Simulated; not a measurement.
CH₄F₂OSn, SMILES C[O][SnH]([F])[F], vertical spin-state energies

Computed with the program's Python interface.

The cells in order, each with its output:

```python
import dft as az
```

```python
BASIS = "def2-SVP"
FUNCTIONAL = "cam_b3lyp"

molecule = (
    az.Crystal.molecule()
    .atom("C", (0.15, -1.4401, -0.318))
    .atom("O", (1.0184, -0.3439, -0.2647))
    .atom("Sn", (-0.0103, 1.2871, 0.2934))
    .atom("F", (-1.1647, 1.8031, -1.0847))
    .atom("F", (1.2756, 2.7339, 0.5901))
    .atom("H", (-0.3497, -1.573, 0.6665))
    .atom("H", (0.6619, -2.3124, -0.6427))
    .atom("H", (-0.6506, -1.1657, -1.0886))
    .atom("H", (-0.842, 0.9646, 1.8316))
)
```

```python
job = (
    molecule.calculation()
    .basis(gaussian=BASIS)
    .functional(FUNCTIONAL)
)
found = {}
for unpaired in [0, 2]:
    rep = job.spin("collinear", total=unpaired).run(threads=1, backend="cpu").report
    s = unpaired / 2
    found[unpaired] = rep["free_energy_ev"]
    print(f"2S+1 = {unpaired + 1}: E = {found[unpaired]:.5f} eV, <S^2> = {abs(rep['mean_field']['state']['spin_squared']):.3f} (pure state {s * (s + 1):.2f})")
lowest = min(found, key=found.get)
for unpaired, e in found.items():
    print(f"multiplicity {unpaired + 1}: {(e - found[lowest]):.3f} eV above the lowest")
```

    2S+1 = 1: E = -14405.20987 eV, <S^2> = 0.000 (pure state 0.00)
    2S+1 = 3: E = -14400.57995 eV, <S^2> = 2.012 (pure state 2.00)
    multiplicity 1: 0.000 eV above the lowest
    multiplicity 3: 4.630 eV above the lowest

In order: multiplicity 1 (+0.00 eV) and multiplicity 3 (+4.63 eV), all at the one geometry.

Total energies depend on the basis set; only differences at equal settings carry meaning. The geometry is a force-field or estimated start, not a minimum of this method, and the basis set is short of its limit. All parts are taken at fixed geometry, without zero-point energy. def2 sets replace the cores of elements past krypton by effective core potentials. Spin-orbit coupling, which mixes and shifts the spin states of heavy atoms, is left out. Hardware and time: 26 s on 1 thread of Arm Neoverse V1 (shared host), peak memory 0.42 GiB.
